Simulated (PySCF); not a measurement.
# C3H3F2GeN: core binding energies at several levels of theory, part 2 of 4

PySCF 2.14.0. Atoms count from 0. The steps go on from the part before.

## 5. Core-electron binding energies: PBE0, X2C

Job settings and geometry (Å):

```
{"job": {"kind": "xps", "xc": "PBE0"}, "charge": 0, "multiplicity": 1}
N      3.601161    -0.475462     0.071797
C      2.475843    -0.270145     0.253415
C      1.076253    -0.025136     0.461615
F      0.804477     0.443909     1.675346
C      0.130315    -0.235724    -0.457041
Ge    -1.748997     0.123791    -0.150714
F     -2.057462     1.693016    -0.845422
H      0.462101    -0.619438    -1.425303
H     -2.603607    -0.872729    -0.941586
H     -2.089401     0.216981     1.337048
```

Method: delta-SCF UKS PBE0, pcX-2 on the ionised atom, pcseg-1 elsewhere, spin-free X2C.

The program printed:

```text
ground state, core basis on atom 0 (N), 157 functions
  cycle   1  E = -2463.93649642  |g| = 7.82e-01
  cycle   2  E = -2463.56197467  |g| = 1.59e+00
  cycle   3  E = -2464.05456138  |g| = 1.99e-01
  cycle   4  E = -2464.06093558  |g| = 9.83e-02
  cycle   5  E = -2464.06289489  |g| = 2.31e-02
  cycle   6  E = -2464.06299554  |g| = 5.95e-03
  cycle   7  E = -2464.06300244  |g| = 1.50e-03
  cycle   8  E = -2464.06300286  |g| = 2.73e-04
  E(ground) = -2464.06608438 Eh
hole in N 1s of atom 0
  cycle   1  E = -2448.45960547  |g| = 1.85e+00
  cycle   2  E = -2445.42363242  |g| = 2.59e+00
  cycle   3  E = -2448.73742998  |g| = 8.35e-01
  cycle   4  E = -2449.04025469  |g| = 5.36e-01
  cycle   5  E = -2449.14879749  |g| = 1.90e-01
  cycle   6  E = -2449.16281229  |g| = 5.67e-02
  cycle   7  E = -2449.16432922  |g| = 1.96e-02
  cycle   8  E = -2449.16450904  |g| = 8.06e-03
  cycle   9  E = -2449.16457285  |g| = 3.66e-03
  cycle  10  E = -2449.16460252  |g| = 2.01e-03
  cycle  11  E = -2449.16461602  |g| = 1.23e-03
  cycle  12  E = -2449.16461852  |g| = 7.41e-04
  cycle  13  E = -2449.16461806  |g| = 2.15e-04
  E(ion) = -2449.16774544 Eh   <S^2> = 0.7942   hole on atom = 1.000   binding energy = 405.404 eV
ground state, core basis on atom 1 (C), 157 functions
  cycle   1  E = -2464.05635392  |g| = 7.15e-02
  cycle   2  E = -2464.05444793  |g| = 1.03e-01
  cycle   3  E = -2464.05644255  |g| = 3.68e-02
  cycle   4  E = -2464.05673520  |g| = 3.07e-03
  cycle   5  E = -2464.05673689  |g| = 7.00e-04
  cycle   6  E = -2464.05673677  |g| = 1.39e-04
  E(ground) = -2464.05971114 Eh
hole in C 1s of atom 1
  cycle   1  E = -2452.76226426  |g| = 1.51e+00
  cycle   2  E = -2446.76242724  |g| = 3.16e+00
  cycle   3  E = -2452.54969224  |g| = 1.20e+00
  cycle   4  E = -2453.13875905  |g| = 6.30e-01
  cycle   5  E = -2453.26121875  |g| = 3.08e-01
  cycle   6  E = -2453.29219234  |g| = 1.23e-01
  cycle   7  E = -2453.30047069  |g| = 3.13e-02
  cycle   8  E = -2453.30088623  |g| = 1.68e-02
  cycle   9  E = -2453.30110845  |g| = 6.61e-03
  cycle  10  E = -2453.30117905  |g| = 4.26e-03
  cycle  11  E = -2453.30125156  |g| = 3.08e-03
  cycle  12  E = -2453.30128818  |g| = 1.71e-03
  cycle  13  E = -2453.30129545  |g| = 7.99e-04
  cycle  14  E = -2453.30129817  |g| = 5.46e-04
  cycle  15  E = -2453.30130018  |g| = 2.64e-04
  E(ion) = -2453.30432005 Eh   <S^2> = 0.8024   hole on atom = 1.000   binding energy = 292.669 eV
ground state, core basis on atom 2 (C), 157 functions
  cycle   1  E = -2464.05809096  |g| = 6.39e-02
  cycle   2  E = -2464.05800093  |g| = 3.62e-02
  cycle   3  E = -2464.05813738  |g| = 2.56e-02
  cycle   4  E = -2464.05825736  |g| = 8.44e-03
  cycle   5  E = -2464.05827287  |g| = 1.63e-03
  cycle   6  E = -2464.05827348  |g| = 2.58e-04
  E(ground) = -2464.06150906 Eh
hole in C 1s of atom 2
  cycle   1  E = -2452.67336874  |g| = 1.52e+00
  cycle   2  E = -2450.46175406  |g| = 2.52e+00
  cycle   3  E = -2452.96798921  |g| = 7.87e-01
  cycle   4  E = -2453.14793885  |g| = 4.65e-01
  cycle   5  E = -2453.22290984  |g| = 1.87e-01
  cycle   6  E = -2453.23520052  |g| = 7.80e-02
  cycle   7  E = -2453.23774546  |g| = 1.32e-02
  cycle   8  E = -2453.23784587  |g| = 7.92e-03
  cycle   9  E = -2453.23789089  |g| = 3.69e-03
  cycle  10  E = -2453.23791743  |g| = 2.21e-03
  cycle  11  E = -2453.23793406  |g| = 1.27e-03
  cycle  12  E = -2453.23793912  |g| = 7.44e-04
  cycle  13  E = -2453.23794108  |g| = 2.35e-04
  E(ion) = -2453.24120323 Eh   <S^2> = 0.7935   hole on atom = 1.000   binding energy = 294.436 eV
ground state, core basis on atom 3 (F), 157 functions
  cycle   1  E = -2464.10088716  |g| = 1.12e-01
  cycle   2  E = -2464.10059578  |g| = 6.10e-02
  cycle   3  E = -2464.10075624  |g| = 5.18e-02
  cycle   4  E = -2464.10113646  |g| = 7.74e-03
  cycle   5  E = -2464.10115015  |g| = 1.36e-03
  cycle   6  E = -2464.10115097  |g| = 5.82e-04
  cycle   7  E = -2464.10115028  |g| = 8.61e-05
  E(ground) = -2464.10452008 Eh
hole in F 1s of atom 3
  cycle   1  E = -2437.71015271  |g| = 2.60e+00
  cycle   2  E = -2437.56221220  |g| = 2.15e+00
  cycle   3  E = -2438.42244944  |g| = 6.61e-01
  cycle   4  E = -2438.46282706  |g| = 5.92e-01
  cycle   5  E = -2438.61346489  |g| = 1.32e-01
  cycle   6  E = -2438.62063708  |g| = 4.51e-02
  cycle   7  E = -2438.62162303  |g| = 1.13e-02
  cycle   8  E = -2438.62169159  |g| = 2.59e-03
  cycle   9  E = -2438.62169482  |g| = 1.23e-03
  cycle  10  E = -2438.62169495  |g| = 3.24e-04
  E(ion) = -2438.62509761 Eh   <S^2> = 0.7555   hole on atom = 1.000   binding energy = 693.330 eV
ground state, core basis on atom 4 (C), 157 functions
  cycle   1  E = -2464.05202149  |g| = 9.29e-02
  cycle   2  E = -2464.05061609  |g| = 1.15e-01
  cycle   3  E = -2464.05279716  |g| = 2.23e-02
  cycle   4  E = -2464.05284676  |g| = 1.61e-02
  cycle   5  E = -2464.05290736  |g| = 2.69e-03
  cycle   6  E = -2464.05290791  |g| = 5.22e-04
  cycle   7  E = -2464.05290767  |g| = 5.58e-05
  E(ground) = -2464.05647574 Eh
hole in C 1s of atom 4
  cycle   1  E = -2452.77369443  |g| = 1.52e+00
  cycle   2  E = -2451.93950666  |g| = 1.90e+00
  cycle   3  E = -2453.23190024  |g| = 5.30e-01
  cycle   4  E = -2453.26035834  |g| = 4.71e-01
  cycle   5  E = -2453.35276765  |g| = 1.29e-01
  cycle   6  E = -2453.35970188  |g| = 3.47e-02
  cycle   7  E = -2453.36013933  |g| = 9.62e-03
  cycle   8  E = -2453.36020697  |g| = 3.76e-03
  cycle   9  E = -2453.36023377  |g| = 2.47e-03
  cycle  10  E = -2453.36024850  |g| = 1.25e-03
  cycle  11  E = -2453.36025444  |g| = 8.63e-04
  cycle  12  E = -2453.36025370  |g| = 3.31e-04
  E(ion) = -2453.36374930 Eh   <S^2> = 0.7827   hole on atom = 1.000   binding energy = 290.964 eV
ground state, core basis on atom 6 (F), 157 functions
  cycle   1  E = -2464.10108029  |g| = 1.13e-01
  cycle   2  E = -2464.10068932  |g| = 6.35e-02
  cycle   3  E = -2464.10080753  |g| = 5.81e-02
  cycle   4  E = -2464.10139523  |g| = 7.61e-03
  cycle   5  E = -2464.10140403  |g| = 2.65e-03
  cycle   6  E = -2464.10140559  |g| = 6.35e-04
  cycle   7  E = -2464.10140675  |g| = 1.80e-04
  E(ground) = -2464.10434208 Eh
hole in F 1s of atom 6
  cycle   1  E = -2437.80106043  |g| = 2.60e+00
  cycle   2  E = -2437.89560489  |g| = 2.02e+00
  cycle   3  E = -2438.70084300  |g| = 2.57e-01
  cycle   4  E = -2438.70805821  |g| = 1.77e-01
  cycle   5  E = -2438.72230400  |g| = 6.51e-02
  cycle   6  E = -2438.72408201  |g| = 1.88e-02
  cycle   7  E = -2438.72423470  |g| = 6.98e-03
  cycle   8  E = -2438.72425902  |g| = 1.52e-03
  cycle   9  E = -2438.72425871  |g| = 6.97e-04
  cycle  10  E = -2438.72426022  |g| = 2.52e-04
  E(ion) = -2438.72704773 Eh   <S^2> = 0.7554   hole on atom = 1.000   binding energy = 690.551 eV
```

Wall time 77 s (1 thread of Arm Neoverse V1, shared host); peak memory 0.59 GiB.

The holes in one table. −ε is the ground-state orbital energy:

| hole | stands for | environment | ΔSCF (eV) | −ε (eV) | ⟨S²⟩ |
| --- | --- | --- | --- | --- | --- |
| N1s on N0 | N0 | nitrile nitrogen | 405.40 | 392.7 | 0.794 |
| C1s on C1 | C1 | nitrile carbon | 292.67 | 280.3 | 0.802 |
| C1s on C2 | C2 | fully substituted alkene carbon bonded to F | 294.44 | 282.8 | 0.793 |
| F1s on F3 | F3 | vinylic fluorine | 693.33 | 676.3 | 0.756 |
| C1s on C4 | C4 | alkene CH | 290.96 | 279.9 | 0.783 |
| F1s on F6 | F6 | fluorine bonded to Ge | 690.55 | 673.9 | 0.755 |

## 6. X-ray photoelectron lines: PBE, X2C

The job, as its differences from that of step 5:

```diff
@@ -1,2 +1,2 @@
-{"job": {"kind": "xps", "xc": "PBE0"}, "charge": 0, "multiplicity": 1}
+{"job": {"kind": "xps", "xc": "PBE"}, "charge": 0, "multiplicity": 1}
 N      3.601161    -0.475462     0.071797
```

Method: delta-SCF UKS PBE, pcX-2 on the ionised atom, pcseg-1 elsewhere, spin-free X2C.

The program printed:

```text
ground state, core basis on atom 0 (N), 157 functions
  cycle   1  E = -2463.89847598  |g| = 8.01e-01
  cycle   2  E = -2463.04203410  |g| = 2.21e+00
  cycle   3  E = -2464.00433677  |g| = 3.22e-01
  cycle   4  E = -2464.01974657  |g| = 1.92e-01
  cycle   5  E = -2464.02658210  |g| = 9.08e-02
  cycle   6  E = -2464.02833915  |g| = 1.99e-02
  cycle   7  E = -2464.02840390  |g| = 5.74e-03
  cycle   8  E = -2464.02841173  |g| = 2.78e-03
  cycle   9  E = -2464.02840856  |g| = 6.05e-04
  cycle  10  E = -2464.02841136  |g| = 2.61e-04
  E(ground) = -2464.03268939 Eh
hole in N 1s of atom 0
  cycle   1  E = -2448.44367534  |g| = 1.86e+00
  cycle   2  E = -2441.89389922  |g| = 3.46e+00
  cycle   3  E = -2447.71194154  |g| = 1.68e+00
  cycle   4  E = -2448.84556372  |g| = 8.60e-01
  cycle   5  E = -2449.01133795  |g| = 5.79e-01
  cycle   6  E = -2449.10610850  |g| = 2.39e-01
  cycle   7  E = -2449.14271677  |g| = 1.07e-01
  cycle   8  E = -2449.14747297  |g| = 5.90e-02
  cycle   9  E = -2449.14904242  |g| = 2.62e-02
  cycle  10  E = -2449.14931580  |g| = 5.15e-03
  cycle  11  E = -2449.14932724  |g| = 1.73e-03
  cycle  12  E = -2449.14932900  |g| = 8.79e-04
  cycle  13  E = -2449.14932865  |g| = 4.37e-04
  E(ion) = -2449.15365104 Eh   <S^2> = 0.7770   hole on atom = 1.000   binding energy = 404.879 eV
ground state, core basis on atom 1 (C), 157 functions
  cycle   1  E = -2464.02127168  |g| = 8.85e-02
  cycle   2  E = -2464.01442537  |g| = 1.84e-01
  cycle   3  E = -2464.02098361  |g| = 6.19e-02
  cycle   4  E = -2464.02177704  |g| = 1.54e-02
  cycle   5  E = -2464.02184366  |g| = 4.10e-03
  cycle   6  E = -2464.02185029  |g| = 6.96e-04
  cycle   7  E = -2464.02184863  |g| = 3.14e-04
  E(ground) = -2464.02596665 Eh
hole in C 1s of atom 1
  cycle   1  E = -2452.74573710  |g| = 1.52e+00
  cycle   2  E = -2444.14704699  |g| = 3.61e+00
  cycle   3  E = -2451.50866151  |g| = 1.83e+00
  cycle   4  E = -2453.05944832  |g| = 7.33e-01
  cycle   5  E = -2452.98455800  |g| = 7.98e-01
  cycle   6  E = -2453.21879428  |g| = 3.19e-01
  cycle   7  E = -2453.28747383  |g| = 6.38e-02
  cycle   8  E = -2453.28769133  |g| = 5.65e-02
  cycle   9  E = -2453.28933295  |g| = 1.51e-02
  cycle  10  E = -2453.28945555  |g| = 3.20e-03
  cycle  11  E = -2453.28946400  |g| = 1.76e-03
  cycle  12  E = -2453.28946673  |g| = 1.31e-03
  cycle  13  E = -2453.28946763  |g| = 6.69e-04
  cycle  14  E = -2453.28946764  |g| = 2.61e-04
  E(ion) = -2453.29364076 Eh   <S^2> = 0.7740   hole on atom = 1.000   binding energy = 292.041 eV
ground state, core basis on atom 2 (C), 157 functions
  cycle   1  E = -2464.02265555  |g| = 7.88e-02
  cycle   2  E = -2464.02199091  |g| = 6.39e-02
  cycle   3  E = -2464.02220280  |g| = 5.40e-02
  cycle   4  E = -2464.02276238  |g| = 2.35e-02
  cycle   5  E = -2464.02289675  |g| = 3.75e-03
  cycle   6  E = -2464.02289908  |g| = 1.48e-03
  cycle   7  E = -2464.02290111  |g| = 4.20e-04
  E(ground) = -2464.02734735 Eh
hole in C 1s of atom 2
  cycle   1  E = -2452.66023480  |g| = 1.53e+00
  cycle   2  E = -2443.56023640  |g| = 4.18e+00
  cycle   3  E = -2452.43411552  |g| = 1.41e+00
  cycle   4  E = -2453.00112010  |g| = 6.85e-01
  cycle   5  E = -2452.94715568  |g| = 7.81e-01
  cycle   6  E = -2453.21649786  |g| = 1.22e-01
  cycle   7  E = -2453.22084921  |g| = 8.85e-02
  cycle   8  E = -2453.22412279  |g| = 3.67e-02
  cycle   9  E = -2453.22469193  |g| = 1.19e-02
  cycle  10  E = -2453.22474601  |g| = 2.69e-03
  cycle  11  E = -2453.22475139  |g| = 1.03e-03
  cycle  12  E = -2453.22475265  |g| = 4.94e-04
  E(ion) = -2453.22921860 Eh   <S^2> = 0.7734   hole on atom = 1.000   binding energy = 293.832 eV
ground state, core basis on atom 3 (F), 157 functions
  cycle   1  E = -2464.06531107  |g| = 1.41e-01
  cycle   2  E = -2464.06386836  |g| = 1.10e-01
  cycle   3  E = -2464.06410601  |g| = 1.01e-01
  cycle   4  E = -2464.06552584  |g| = 2.61e-02
  cycle   5  E = -2464.06571659  |g| = 3.36e-03
  cycle   6  E = -2464.06571593  |g| = 2.79e-03
  cycle   7  E = -2464.06571832  |g| = 2.43e-04
  E(ground) = -2464.07036091 Eh
hole in F 1s of atom 3
  cycle   1  E = -2437.68254001  |g| = 2.62e+00
  cycle   2  E = -2434.98104028  |g| = 3.04e+00
  cycle   3  E = -2436.86476385  |g| = 1.77e+00
  cycle   4  E = -2438.35521203  |g| = 7.34e-01
  cycle   5  E = -2438.19842196  |g| = 9.26e-01
  cycle   6  E = -2438.59510377  |g| = 9.26e-02
  cycle   7  E = -2438.59639369  |g| = 6.45e-02
  cycle   8  E = -2438.59860047  |g| = 1.94e-02
  cycle   9  E = -2438.59873253  |g| = 9.80e-03
  cycle  10  E = -2438.59877724  |g| = 1.16e-03
  cycle  11  E = -2438.59877847  |g| = 4.78e-04
  E(ion) = -2438.60344518 Eh   <S^2> = 0.7545   hole on atom = 1.000   binding energy = 692.990 eV
ground state, core basis on atom 4 (C), 157 functions
  cycle   1  E = -2464.01687407  |g| = 1.00e-01
  cycle   2  E = -2464.01250515  |g| = 1.63e-01
  cycle   3  E = -2464.01698133  |g| = 5.41e-02
  cycle   4  E = -2464.01725139  |g| = 4.49e-02
  cycle   5  E = -2464.01772509  |g| = 1.05e-02
  cycle   6  E = -2464.01774871  |g| = 1.22e-03
  cycle   7  E = -2464.01774984  |g| = 1.75e-04
  E(ground) = -2464.02264903 Eh
hole in C 1s of atom 4
  cycle   1  E = -2452.75700235  |g| = 1.53e+00
  cycle   2  E = -2450.93748477  |g| = 2.42e+00
  cycle   3  E = -2453.00258585  |g| = 8.57e-01
  cycle   4  E = -2453.01025485  |g| = 8.36e-01
  cycle   5  E = -2453.30739896  |g| = 2.88e-01
  cycle   6  E = -2453.33964813  |g| = 1.12e-01
  cycle   7  E = -2453.34361977  |g| = 3.14e-02
  cycle   8  E = -2453.34413517  |g| = 8.57e-03
  cycle   9  E = -2453.34416959  |g| = 3.65e-03
  cycle  10  E = -2453.34417527  |g| = 1.22e-03
  cycle  11  E = -2453.34417524  |g| = 7.13e-04
  cycle  12  E = -2453.34417663  |g| = 2.12e-04
  E(ion) = -2453.34896467 Eh   <S^2> = 0.7712   hole on atom = 1.000   binding energy = 290.446 eV
ground state, core basis on atom 6 (F), 157 functions
  cycle   1  E = -2464.06626123  |g| = 1.41e-01
  cycle   2  E = -2464.06466070  |g| = 1.07e-01
  cycle   3  E = -2464.06425700  |g| = 1.15e-01
  cycle   4  E = -2464.06651420  |g| = 2.58e-02
  cycle   5  E = -2464.06667696  |g| = 7.31e-03
  cycle   6  E = -2464.06669197  |g| = 2.75e-03
  cycle   7  E = -2464.06669165  |g| = 8.52e-04
  cycle   8  E = -2464.06669007  |g| = 1.51e-04
  E(ground) = -2464.07077928 Eh
hole in F 1s of atom 6
  cycle   1  E = -2437.77036464  |g| = 2.62e+00
  cycle   2  E = -2437.10673244  |g| = 2.48e+00
  cycle   3  E = -2438.47572387  |g| = 6.36e-01
  cycle   4  E = -2438.39080837  |g| = 7.27e-01
  cycle   5  E = -2438.63164535  |g| = 3.72e-01
  cycle   6  E = -2438.69270865  |g| = 9.82e-02
  cycle   7  E = -2438.69603868  |g| = 7.20e-02
  cycle   8  E = -2438.69873028  |g| = 1.50e-02
  cycle   9  E = -2438.69881721  |g| = 5.45e-03
  cycle  10  E = -2438.69882634  |g| = 1.34e-03
  cycle  11  E = -2438.69882719  |g| = 3.48e-04
  E(ion) = -2438.70271186 Eh   <S^2> = 0.7544   hole on atom = 1.000   binding energy = 690.300 eV
```

It took 29 s on 1 thread of Arm Neoverse V1, shared host; peak memory 0.55 GiB.

Binding energies by hole, beside the orbital energy of the ground state; the difference holds orbital relaxation and, for a density functional, its self-interaction error:

| hole | stands for | environment | ΔSCF (eV) | −ε (eV) | ⟨S²⟩ |
| --- | --- | --- | --- | --- | --- |
| N1s on N0 | N0 | nitrile nitrogen | 404.88 | 381.6 | 0.777 |
| C1s on C1 | C1 | nitrile carbon | 292.04 | 270.9 | 0.774 |
| C1s on C2 | C2 | fully substituted alkene carbon bonded to F | 293.83 | 273.3 | 0.773 |
| F1s on F3 | F3 | vinylic fluorine | 692.99 | 662.3 | 0.754 |
| C1s on C4 | C4 | alkene CH | 290.45 | 270.5 | 0.771 |
| F1s on F6 | F6 | fluorine bonded to Ge | 690.30 | 659.9 | 0.754 |

[end of part 2 of 4]
